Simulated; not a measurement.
# Zr: elastic constants

The task, for Zr: relax the cell, relax to small forces and stress and compute the elastic constants.

Method: DFT r2SCAN, scalar-relativistic, plane waves, PAW.

## (1) The structure to begin with

The structure is hexagonal, space group P6/mmm (No. 191). The conventional cell has a = 5.033 Å, b = 5.033 Å, c = 3.132 Å, α = 90.00°, β = 90.00°, γ = 120.00°. Around Zr (site symmetry -6m2) lie 11 Zr at 2.91 to 3.30 Å. Around Zr (site symmetry 6/mmm) lie 14 Zr at 3.13 to 3.30 Å.

Structure file:

```xyz
3
Lattice="5.0328 0.0000 0.0000 -2.5164 4.3585 0.0000 0.0000 0.0000 3.1324" Properties=species:S:1:pos:R:3 pbc="T T T"
Zr    2.5164    1.4528    1.5662
Zr    0.0000    2.9057    1.5662
Zr    0.0000    0.0000    0.0000
```

## (2) Quick check of gap, pressure and forces

Contents of input.yaml:

```yaml
crystal:
  lattice:
    - [5.0328, 0.0, 0.0]
    - [-2.5164, 4.35853265, 0.0]
    - [0.0, 0.0, 3.1324]
  atoms:
    - { symbol: Zr, position: [0.66666667, 0.33333333, 0.5] }
    - { symbol: Zr, position: [0.33333333, 0.66666667, 0.5] }
    - { symbol: Zr, position: [0.0, 0.0, 0.0] }
basis:
  ecutwfc: 500
kpoints:
  mp_grid: { grid: [6, 6, 6] }
hamiltonian:
  xc: r2scan
scf:
  occupations: { method: gaussian, width: 0.1 }
output:
  forces: true
  stress: true
  eigenvalues: true
```

Launch:

```sh
dft run input.yaml --threads 2 --pin off --max-ram 5120MiB --backend cpu --events-out ev --progress --plain --runs-dir out
```

Output, shortened:

```text
[...]
SCF converged after 8 iterations
Free energy (F): -12585.110612 eV
[...]
E sigma→0 (E₀):  -12585.103422 eV
Entropy (-TS):   -0.014379 eV (-4.793 meV/atom)
Fermi energy:    14.175398 eV
[...]
--- Forces (eV/Å), atoms counted from 1 ---
  atom   1  Zr    -0.00000000    -0.00000000     0.00000000
  atom   2  Zr    -0.00000000     0.00000000     0.00000000
  atom   3  Zr    -0.00000000     0.00000000     0.00000000
[...]
--- Stress (GPa, compression-positive) ---
        0.357000       0.000000       0.000000
        0.000000       0.357000       0.000000
        0.000000       0.000000       2.177839
  P = ⅓ Tr σ = 0.9639 GPa (9.639 kbar)
--- Band table (eV; the first three rows and the last of 28) ---
  k-point 0: bands = ["-36.3812", "-36.1191", "-35.9176", "-13.8585", "-13.8585", "-13.8255", "-13.8255", "-13.3647", "-13.0798", "-12.9648", "-12.9491", "-12.9491", "8.3062", "11.7127", "13.5587", "13.5587", "13.6398", "13.6398", "14.0762", "15.1717", "15.9978", "15.9978"]
[...]
```

It took 3.3 s on 2 threads of Arm Neoverse V1, shared host; peak memory 0.52 GiB.

From the probe: pressure 1.0 GPa, largest force 0.00 eV/Å, gap on this mesh none (metal). The gap decides the next run's mesh: 12×12×14 points.

## (3) Full relaxation

input.yaml: that of step 2 with these lines changed.

```diff
@@ -12,3 +12,3 @@
 kpoints:
-  mp_grid: { grid: [6, 6, 6] }
+  mp_grid: { grid: [12, 12, 14] }
 hamiltonian:
@@ -21 +21,6 @@
   eigenvalues: true
+relax:
+  adjacent_minimum: "off"
+  f_tol: 0.005
+  max_steps: 80
+  cell: { stress_tol: 0.05 }
```

Launch:

```sh
dft run input.yaml --threads 2 --pin off --max-ram 5120MiB --backend cpu --events-out ev --progress --plain --runs-dir out
```

Output:

```text
Warning: RAYON_NUM_THREADS=2 ignored (pool sized by the plan → 2); use --threads N
Engine: dft, aarch64-unknown-linux-gnu
Pseudopotentials: kind: paw
Pseudopotential: Zr, paw, valence charge 12, recommended cutoff 500 eV (meta_gga), Zr.paw
Functional definition: r2SCAN
  parameter k0 = 0.174
  parameter k1 = 0.065
  parameter a1 = 4.9479
  exchange = r2scan_x(k0 = k0, k1 = k1, a1 = a1)
  correlation = r2scan_c
Crystal: 3 atoms, lattice volume = 68.711 Å³
Basis set: ecut = 500 eV, 1757 PW (Γ), exchange–correlation on 160×160×96 points (64 copies of the dense FFT grid, shifted against one another)
Bands: 22, of which v1, the nominal top of the filled ones, is band 18 counted from 1 (17 counted from 0)
Symmetry: 24 space group operations
Space group: P6/mmm (ITA 191), of the structure as read, at distance tolerance 4.1e-5 Å
k-points: 152 of 2016
Non-local potential: Zr, projectors of the file, l = 0: 3, l = 1: 2, l = 2: 2, l = 3: 2
PAW form: soft (Blöchl's): semilocal exchange-correlation on the pseudo side does not see the compensation charge
PAW frozen core: Zr, regenerated for the run's functional (the file was generated under x = pbe(κ = 0.804, μ = 0.2195149727645171), c = pbe(β = 0.06672455060314922))
PAW one-centre angular grid: Zr, 590 points (default); XC on 160 Gauss nodes
Initial density: superposition of atomic densities (neutral atoms: chi_scale 0, normalization atom), corrected by the library's trained network
Initial wavefunctions: pseudopotential atomic-orbital guess
Functional: x = r2scan, c = r2scan; τ floored in thin density (d = 2e-4 eV/Å³)
SCF iter   1: F=—  HF=-12585.031883 eV  |F-HF|=—  |Δ(HF+E_count)|=         —  Δρ=1.08e-2  dr2=1.65e-1  dr2_τ=2.01e-2  ethr=1.77e-3  ⟨swp⟩=4.1  Hψ=12042  notcnv=0
preconditioner: auto → none  [metal: Δε(μ)=0.012 eV  Ē_g=2.887 eV  σ=0.100 eV  W_gap=0.07  n_scr=8 (ndim 8)  ℏωp=15.5 eV  f_vac=0.000  D(μ)=2.43/eV (n_scr^D=26)  sad-step TF]
SCF iter   2: F=—  HF=-12585.107395 eV  |F-HF|=—  |Δ(HF+E_count)|=   7.55e-2  Δρ=5.56e-3  dr2=1.96e-2  dr2_τ=4.91e-3  ethr=4.58e-4  ⟨swp⟩=2.0  Hψ=6067  notcnv=0
SCF iter   3: F=—  HF=-12585.108865 eV  |F-HF|=—  |Δ(HF+E_count)|=   1.47e-3  Δρ=2.72e-3  dr2=1.02e-2  dr2_τ=8.55e-4  ethr=5.46e-5  ⟨swp⟩=2.0  Hψ=6062  notcnv=0
SCF iter   4: F=—  HF=-12585.108801 eV  |F-HF|=—  |Δ(HF+E_count)|=   6.49e-5  Δρ=7.13e-4  dr2=3.75e-4  dr2_τ=4.09e-5  ethr=2.83e-5  ⟨swp⟩=2.0  Hψ=4131  notcnv=0
SCF iter   5: F=—  HF=-12585.108903 eV  |F-HF|=—  |Δ(HF+E_count)|=   1.03e-4  Δρ=2.09e-4  dr2=3.02e-5  dr2_τ=1.24e-6  ethr=1.04e-6  ⟨swp⟩=2.3  Hψ=4783  notcnv=0
SCF iter   6: F=—  HF=-12585.108913 eV  |F-HF|=—  |Δ(HF+E_count)|=   1.01e-5  Δρ=7.14e-5  dr2=4.04e-6  dr2_τ=1.05e-7  ethr=8.39e-8  ⟨swp⟩=2.4  Hψ=4895  notcnv=0
SCF iter   7: F=-12585.108915 eV  HF=-12585.108915 eV  |F-HF|=5.93e-9  |Δ(HF+E_count)|=   1.27e-6  Δρ=1.16e-5  dr2=9.36e-8  dr2_τ=9.11e-9  ethr=2.78e-10  ⟨swp⟩=3.1  Hψ=13767  notcnv=0
SCF 1 converged in 7 iterations: F = -12585.108915 eV  dr2 = 9.36e-8
relax step   1: F+E_penalty+E_count = -12585.10891463 eV  Δ(F+E_penalty+E_count) = +0.000e0 eV  max|allowed force component| = 7.401e-17 eV/Å  Δτ_max = 0.0000 Å  P = +1.048 GPa  Ω = 68.711 Å³  (7 SCF iters, dr2 threshold 1.00e-7 eV, accepted)
Crystal: 3 atoms, lattice volume = 70.472 Å³
Basis set: ecut = 500 eV, 1769 PW (Γ), exchange–correlation on 160×160×96 points (64 copies of the dense FFT grid, shifted against one another)
Initial density: handed on by an earlier stage of this run
Initial wavefunctions: those handed on with the density
iter 1 solved again at ethr=5.05e-6 eV; its pass at ethr=3.10e-3 eV (dr2=1.82e-3 eV) is discarded
SCF iter   1: F=—  HF=-12585.063458 eV  |F-HF|=—  |Δ(HF+E_count)|=         —  Δρ=1.52e-3  dr2=1.71e-3  dr2_τ=2.06e-2  ethr=5.05e-6  ⟨swp⟩=2.2  Hψ=20176  notcnv=0
preconditioner: auto → Kerker (q_TF=auto, 2.439 Å⁻¹)  [metal: Δε(μ)=0.017 eV  Ē_g=2.818 eV  σ=0.100 eV  W_gap=0.10  n_scr=20 (ndim 8)  ℏωp=15.3 eV  f_vac=0.000  D(μ)=2.61/eV (n_scr^D=26)]
SCF iter   2: F=—  HF=-12585.104946 eV  |F-HF|=—  |Δ(HF+E_count)|=   4.15e-2  Δρ=4.23e-4  dr2=6.85e-5  dr2_τ=4.87e-5  ethr=4.76e-6  ⟨swp⟩=2.0  Hψ=6131  notcnv=0
SCF iter   3: F=—  HF=-12585.105015 eV  |F-HF|=—  |Δ(HF+E_count)|=   6.89e-5  Δρ=2.49e-4  dr2=2.44e-5  dr2_τ=1.56e-6  ethr=1.90e-7  ⟨swp⟩=2.4  Hψ=5271  notcnv=0
SCF iter   4: F=—  HF=-12585.105034 eV  |F-HF|=—  |Δ(HF+E_count)|=   1.91e-5  Δρ=4.94e-5  dr2=3.79e-6  dr2_τ=7.00e-7  ethr=6.79e-8  ⟨swp⟩=3.0  Hψ=6104  notcnv=0
SCF iter   5: F=-12585.105034 eV  HF=-12585.105034 eV  |F-HF|=4.88e-8  |Δ(HF+E_count)|=   3.69e-8  Δρ=1.80e-5  dr2=1.81e-7  dr2_τ=1.16e-8  ethr=8.33e-10  ⟨swp⟩=3.2  Hψ=13526  notcnv=0
SCF 2 converged in 5 iterations: F = -12585.105034 eV  dr2 = 1.81e-7
relax step   2: F+E_penalty+E_count = -12585.10503390 eV  Δ(F+E_penalty+E_count) = +3.881e-3 eV  max|allowed force component| = 8.327e-17 eV/Å  Δτ_max = 0.0000 Å  P = -1.460 GPa  Ω = 70.472 Å³  energy of the carried Pulay correction = -1.029e-3 eV  (5 SCF iters, dr2 threshold 3.00e-7 eV, rejected (line search))
Crystal: 3 atoms, lattice volume = 69.445 Å³
iter 1 solved again at ethr=1.06e-6 eV; its pass at ethr=3.10e-3 eV (dr2=3.80e-4 eV) is discarded
SCF iter   1: F=—  HF=-12585.097614 eV  |F-HF|=—  |Δ(HF+E_count)|=         —  Δρ=7.87e-4  dr2=4.14e-4  dr2_τ=6.55e-3  ethr=1.06e-6  ⟨swp⟩=2.5  Hψ=21147  notcnv=0
preconditioner: auto → none  [metal: Δε(μ)=0.008 eV  Ē_g=2.850 eV  σ=0.100 eV  W_gap=0.05  n_scr=8 (ndim 8)  ℏωp=15.4 eV  f_vac=0.000  D(μ)=2.65/eV (n_scr^D=26)]
SCF iter   2: F=—  HF=-12585.111929 eV  |F-HF|=—  |Δ(HF+E_count)|=   1.43e-2  Δρ=3.29e-4  dr2=1.38e-4  dr2_τ=1.84e-5  ethr=1.06e-6  ⟨swp⟩=2.0  Hψ=6159  notcnv=0
SCF iter   3: F=—  HF=-12585.111960 eV  |F-HF|=—  |Δ(HF+E_count)|=   3.09e-5  Δρ=3.30e-4  dr2=2.13e-4  dr2_τ=1.13e-5  ethr=3.83e-7  ⟨swp⟩=2.0  Hψ=4306  notcnv=0
SCF iter   4: F=—  HF=-12585.111942 eV  |F-HF|=—  |Δ(HF+E_count)|=   1.81e-5  Δρ=1.72e-4  dr2=2.67e-5  dr2_τ=6.68e-7  ethr=3.83e-7  ⟨swp⟩=1.9  Hψ=3879  notcnv=0
SCF iter   5: F=—  HF=-12585.111951 eV  |F-HF|=—  |Δ(HF+E_count)|=   8.43e-6  Δρ=4.31e-5  dr2=3.07e-6  dr2_τ=6.50e-8  ethr=7.42e-8  ⟨swp⟩=2.3  Hψ=4417  notcnv=0
SCF iter   6: F=—  HF=-12585.111950 eV  |F-HF|=—  |Δ(HF+E_count)|=   1.19e-7  Δρ=9.88e-6  dr2=2.25e-7  dr2_τ=3.74e-9  ethr=8.52e-9  ⟨swp⟩=2.0  Hψ=3860  notcnv=0
SCF iter   7: F=—  HF=-12585.111950 eV  |F-HF|=—  |Δ(HF+E_count)|=   5.79e-9  Δρ=2.19e-6  dr2=5.85e-9  dr2_τ=2.90e-10  ethr=6.25e-10  ⟨swp⟩=2.0  Hψ=4004  notcnv=0
SCF iter   8: F=—  HF=-12585.111950 eV  |F-HF|=—  |Δ(HF+E_count)|=  4.44e-10  Δρ=3.38e-7  dr2=6.22e-11  dr2_τ=1.26e-11  ethr=1.63e-11  ⟨swp⟩=2.0  Hψ=4363  notcnv=0
SCF iter   9: F=-12585.111950 eV  HF=-12585.111950 eV  |F-HF|=3.64e-12  |Δ(HF+E_count)|=  2.18e-11  Δρ=1.03e-7  dr2=7.71e-12  dr2_τ=3.31e-13  ethr=1.00e-12  ⟨swp⟩=5.7  Hψ=15344  notcnv=0
SCF 3 converged in 9 iterations: F = -12585.111950 eV  dr2 = 7.71e-12
relax step   3: F+E_penalty+E_count = -12585.11195045 eV  Δ(F+E_penalty+E_count) = -3.036e-3 eV  max|allowed force component| = 7.710e-17 eV/Å  Δτ_max = 0.0000 Å  P = -0.035 GPa  Ω = 69.445 Å³  energy of the carried Pulay correction = -4.330e-4 eV  (9 SCF iters, accepted)
Initial wavefunctions: pseudopotential atomic-orbital guess (no wavefunctions were taken with the density)
iter 1 solved again at ethr=2.22e-8 eV; its pass at ethr=3.10e-3 eV (dr2=8.00e-6 eV) is discarded
SCF iter   1: F=—  HF=-12585.112397 eV  |F-HF|=—  |Δ(HF+E_count)|=         —  Δρ=4.46e-5  dr2=1.10e-7  dr2_τ=1.16e-6  ethr=2.22e-8  ⟨swp⟩=3.1  Hψ=23164  notcnv=0
preconditioner: auto → none  [metal: Δε(μ)=0.003 eV  Ē_g=2.850 eV  σ=0.100 eV  W_gap=0.02  n_scr=8 (ndim 8)  ℏωp=15.4 eV  f_vac=0.000  D(μ)=2.65/eV (n_scr^D=26)]
SCF iter   2: F=—  HF=-12585.112399 eV  |F-HF|=—  |Δ(HF+E_count)|=   2.16e-6  Δρ=2.27e-5  dr2=2.89e-8  dr2_τ=8.44e-8  ethr=3.06e-10  ⟨swp⟩=2.0  Hψ=6093  notcnv=0
SCF iter   3: F=—  HF=-12585.112399 eV  |F-HF|=—  |Δ(HF+E_count)|=   4.58e-7  Δρ=1.26e-6  dr2=1.97e-9  dr2_τ=3.70e-10  ethr=8.02e-11  ⟨swp⟩=2.1  Hψ=5486  notcnv=0
SCF iter   4: F=—  HF=-12585.112399 eV  |F-HF|=—  |Δ(HF+E_count)|=   1.37e-9  Δρ=2.05e-6  dr2=1.08e-8  dr2_τ=3.90e-10  ethr=5.47e-12  ⟨swp⟩=2.0  Hψ=6138  notcnv=0
SCF iter   5: F=—  HF=-12585.112399 eV  |F-HF|=—  |Δ(HF+E_count)|=   1.33e-9  Δρ=2.84e-7  dr2=1.11e-10  dr2_τ=1.08e-11  ethr=5.47e-12  ⟨swp⟩=2.0  Hψ=4309  notcnv=0
SCF iter   6: F=-12585.112399 eV  HF=-12585.112399 eV  |F-HF|=7.28e-12  |Δ(HF+E_count)|=  3.64e-12  Δρ=6.43e-8  dr2=6.30e-13  dr2_τ=5.24e-13  ethr=1.00e-12  ⟨swp⟩=5.0  Hψ=13183  notcnv=0
SCF 4 converged in 6 iterations: F = -12585.112399 eV  dr2 = 6.30e-13
relax step   4: F+E_penalty+E_count = -12585.11239920 eV  Δ(F+E_penalty+E_count) = -4.488e-4 eV  max|allowed force component| = 8.635e-17 eV/Å  Δτ_max = 0.0000 Å  P = -0.033 GPa  Ω = 69.445 Å³  stress off target by 3.69e-2 GPa  SCF on the basis re-selected at this cell (its energy is not comparable with the rows above)  (6 SCF iters)
basis re-selected at this cell: Δ(F+E_penalty+E_count) = -4.488e-4 eV, ΔP = +0.002 GPa vs the last step (what re-selecting the basis moved, of the pressure what is left beyond the Pulay correction that the steps carried, after the strain that the cell walked since its last selection, with what the two solves' SCF thresholds leave and, on support functions, any second-order correction that the steps lacked; it is no measure of the basis error at this ecutwfc). This SCF's stress stands 3.69e-2 GPa from its target on what of the cell is left free (relax.cell.stress_tol is 5.00e-2 GPa) and its largest allowed force component is 8.64e-17 eV/Å (relax.f_tol is 5.00e-3 eV/Å): within both
SCF converged after 6 iterations
Free energy (F): -12585.112399 eV
Harris-Foulkes:  -12585.112399 eV  (|F-HF|=7.28e-12)
Internal energy: -12585.099154 eV  (E = F + TS)
E sigma→0 (E₀):  -12585.105777 eV
Entropy (-TS):   -0.013245 eV (-4.415 meV/atom)
Fermi energy:    14.039596 eV
--- Per-component energies (eV) ---
  E_band       = -317.666481
  E_kinetic    = 995.659129
  E_local      = -1875.199637  (includes V_loc(G=0)·N_el)
  E_nonlocal   = 240.132678
  E_hartree    = 579.557384
  E_xc         = -465.723975
  E_vxc        = -631.282530  (∫ρ·V_xc dr)
  E_paw        = -8913.220569  (= ΣΔE_a)
  E_vpaw       = -243.331649  (= ΣTr[D̂ρ^β])
  E_aug_tail   = 0.000028  (compensation charges beyond the density's cutoff)
  E_vtau       = 37.240736  (kinetic-family band-sum trace: ∫τ·v_τ [+ j·A + Jᵃ·Aᵃ] dr)
  E_ewald      = -3145.809969
  E_core_change = -0.494225  (= ΣΔE_core)
  E_smearing   = -0.013245  (= −TS)
  E_closure    = -0.000000  (closes the sum)
  Σ components = -12585.112399   (vs F -12585.112399, Δ=0.00e0)
--- Forces (eV/Å), atoms counted from 1 ---
  atom   1  Zr     0.00000000    -0.00000000     0.00000000
  atom   2  Zr    -0.00000000     0.00000000     0.00000000
  atom   3  Zr     0.00000000     0.00000000     0.00000000
  max |Σ_I F_I| component: 1.85e-17 eV/Å
--- Stress (GPa, compression-positive) ---
       -0.030915       0.000000       0.000000
        0.000000      -0.030915       0.000000
        0.000000       0.000000      -0.036916
  P = ⅓ Tr σ = -0.0329 GPa (-0.329 kbar)
--- Band table (eV; the first three rows and the last of 152) ---
  k-point 0: bands = ["-36.5791", "-36.3113", "-36.1104", "-14.0415", "-14.0415", "-14.0165", "-14.0165", "-13.5770", "-13.2911", "-13.1745", "-13.1473", "-13.1473", "8.1499", "11.5660", "13.3987", "13.3987", "13.4727", "13.4727", "13.9350", "15.0475", "15.8254", "15.8254"]
  k-point 1: bands = ["-36.5753", "-36.3093", "-36.1076", "-14.0372", "-14.0372", "-14.0088", "-14.0088", "-13.6054", "-13.3268", "-13.2035", "-13.1490", "-13.1490", "8.2677", "11.6881", "13.3193", "13.3193", "13.3379", "13.3379", "14.1225", "15.1741", "15.7520", "15.7520"]
  k-point 2: bands = ["-36.5645", "-36.3036", "-36.0997", "-14.0253", "-14.0253", "-13.9870", "-13.9870", "-13.6837", "-13.4259", "-13.2839", "-13.1539", "-13.1539", "8.6079", "12.0217", "12.9866", "12.9866", "13.1031", "13.1031", "14.6746", "15.5543", "15.6779", "15.6779"]
  k-point 151: bands = ["-36.4995", "-36.1636", "-36.1636", "-14.3530", "-14.0535", "-14.0535", "-13.8023", "-13.6631", "-13.6631", "-13.5799", "-13.5799", "-13.0724", "10.8871", "12.3576", "12.3576", "12.8123", "12.8501", "12.8501", "14.6351", "14.6351", "15.0324", "15.0324"]
--- Relaxed structure (3 steps of the walk, 2 accepted, 1 SCFs on fresh bases) ---
  F+E_penalty+E_count = -12585.11239920 eV   max|allowed force component| = 8.635e-17 eV/Å   (the final SCF, on the basis selected at the relaxed cell)
  cell:  # Å, volume = 69.4447 Å³
    - [5.0387841829976825, 0.0, 0.0]
    - [-2.5193920914988412, 4.36371510666321, 0.0]
    - [0.0, 0.0, 3.1583264701546967]
  atoms:
    - { symbol: Zr, position: [0.6666666666666666, 0.3333333333333333, 0.49999999999999994] }
    - { symbol: Zr, position: [0.3333333333333333, 0.6666666666666666, 0.49999999999999994] }
    - { symbol: Zr, position: [-3.4737903839718656e-36, 3.6822980319393615e-36, 0.0] }
```

Run time: 60 s. Hardware: 2 threads of Arm Neoverse V1, shared host; peak memory 0.69 GiB.

The steps of the relaxation:

| step | E - E(step 1) (eV/cell) | largest force component (eV/Å) | pressure (GPa) | volume (Å³) |
| --- | --- | --- | --- | --- |
| 1 | 0.0000 | 0.0000 | 1.05 | 68.71 |
| 2 | 0.0039 | 0.0000 | -1.46 | 70.47 |
| 3 | -0.0030 | 0.0000 | -0.04 | 69.44 |
| 4 | -0.0035 | 0.0000 | -0.03 | 69.44 |

Step 1 is the start. Step 4 repeats the geometry before it on a plane-wave basis chosen anew for that cell, so its energy need not be comparable with the rows above. Step 2 was tried and not accepted.

|  | before | after | change |
| --- | --- | --- | --- |
| a (Å) | 5.033 | 5.039 | +0.1 % |
| b (Å) | 5.033 | 5.039 | +0.1 % |
| c (Å) | 3.132 | 3.158 | +0.8 % |
| volume (Å³/atom) | 22.90 | 23.15 | +1.1 % |
| shortest distance (Å) | 2.906 | 2.909 | +0.1 % |
| space group (0.01 Å) | P6/mmm | P6/mmm | same |

The run keeps the 24 symmetry operations of the start, so it could not have lowered the symmetry.

## (4) Tight relaxation for the response runs, with the smearing for a metal

The response runs start from a cell at rest, found with their own mesh and filling of the bands.

Contents of input.yaml:

```yaml
crystal:
  lattice:
    - [5.038784183, 0.0, 0.0]
    - [-2.5193920915, 4.3637151067, 0.0]
    - [0.0, 0.0, 3.1583264702]
  atoms:
    - { symbol: Zr, position: [0.6666666667, 0.3333333333, 0.5] }
    - { symbol: Zr, position: [0.3333333333, 0.6666666667, 0.5] }
    - { symbol: Zr, position: [0.0, 0.0, 0.0] }
basis:
  ecutwfc: 500
kpoints:
  mp_grid: { grid: [12, 12, 14] }
hamiltonian:
  xc: r2scan
scf:
  occupations: { method: fermi_dirac, width: 0.15 }
output:
  forces: true
  stress: true
  eigenvalues: true
relax:
  adjacent_minimum: "off"
  f_tol: 0.001
  max_steps: 60
  cell: { stress_tol: 0.01 }
```

Launch:

```sh
dft run input.yaml --threads 2 --pin off --max-ram 5120MiB --backend cpu --events-out ev --progress --plain --runs-dir out
```

Output, shortened:

```text
Warning: RAYON_NUM_THREADS=2 ignored (pool sized by the plan → 2); use --threads N
band count auto-derived: 23 (N_el = 36.0; filled up to band 18; 22 by the electrons, moments and atoms)
[...]
Pseudopotentials: kind: paw
Pseudopotential: Zr, paw, valence charge 12, recommended cutoff 500 eV (meta_gga), Zr.paw
Functional definition: r2SCAN
[...]
Crystal: 3 atoms, lattice volume = 69.445 Å³
Basis set: ecut = 500 eV, 1757 PW (Γ), exchange–correlation on 160×160×96 points (64 copies of the dense FFT grid, shifted against one another)
Bands: 23, of which v1, the nominal top of the filled ones, is band 18 counted from 1 (17 counted from 0)
Symmetry: 24 space group operations
Space group: P6/mmm (ITA 191), of the structure as read, at distance tolerance 4.1e-5 Å
k-points: 152 of 2016
[...]
  atom   2  Zr    -0.00000000    -0.00000000     0.00000000
  atom   3  Zr     0.00000000     0.00000000     0.00000000
[...]
--- Stress (GPa, compression-positive) ---
       -0.003141       0.000000       0.000000
        0.000000      -0.003141       0.000000
        0.000000       0.000000      -0.008665
  P = ⅓ Tr σ = -0.0050 GPa (-0.050 kbar)
--- Band table (eV; the first three rows and the last of 152) ---
[... band rows left out ...]
[...]
--- Relaxed structure (3 steps of the walk, 3 accepted, 1 SCFs on fresh bases) ---
  F+E_penalty+E_count = -12585.20499735 eV   max|allowed force component| = 4.934e-17 eV/Å   (the final SCF, on the basis selected at the relaxed cell)
  cell:  # Å, volume = 69.5379 Å³
    - [5.047771567858013, 0.0, 0.0]
    - [-2.5238857839290065, 4.371498410265844, 0.0]
    - [0.0, 0.0, 3.151312507758097]
  atoms:
    - { symbol: Zr, position: [0.6666666666666666, 0.3333333333333333, 0.49999999999999994] }
    - { symbol: Zr, position: [0.3333333333333333, 0.6666666666666666, 0.49999999999999994] }
    - { symbol: Zr, position: [-9.53647193007322e-36, -3.677924844050618e-36, 0.0] }
```

Wall time 63 s (2 threads of Arm Neoverse V1, shared host); peak memory 0.71 GiB.

Step by step:

| step | energy from step 1 (eV/cell) | largest force component (eV/Å) | pressure (GPa) | volume (Å³) |
| --- | --- | --- | --- | --- |
| 1 | 0.0000 | 0.0000 | 0.11 | 69.44 |
| 2 | -0.0001 | 0.0000 | -0.05 | 69.58 |
| 3 | -0.0003 | 0.0000 | -0.01 | 69.54 |
| 4 | -0.0004 | 0.0000 | 0.00 | 69.54 |

Step 1 is the start. Step 4 repeats the geometry before it on a plane-wave basis chosen anew for that cell, so its energy need not be comparable with the rows above.

|  | before | after | change |
| --- | --- | --- | --- |
| a (Å) | 5.039 | 5.048 | +0.2 % |
| b (Å) | 5.039 | 5.048 | +0.2 % |
| c (Å) | 3.158 | 3.151 | -0.2 % |
| volume (Å³/atom) | 23.15 | 23.18 | +0.1 % |
| shortest distance (Å) | 2.909 | 2.914 | +0.2 % |
| space group (0.01 Å) | P6/mmm | P6/mmm | same |

The run keeps the 24 symmetry operations of the start, so it could not have lowered the symmetry.

[end of part 1 of 2]
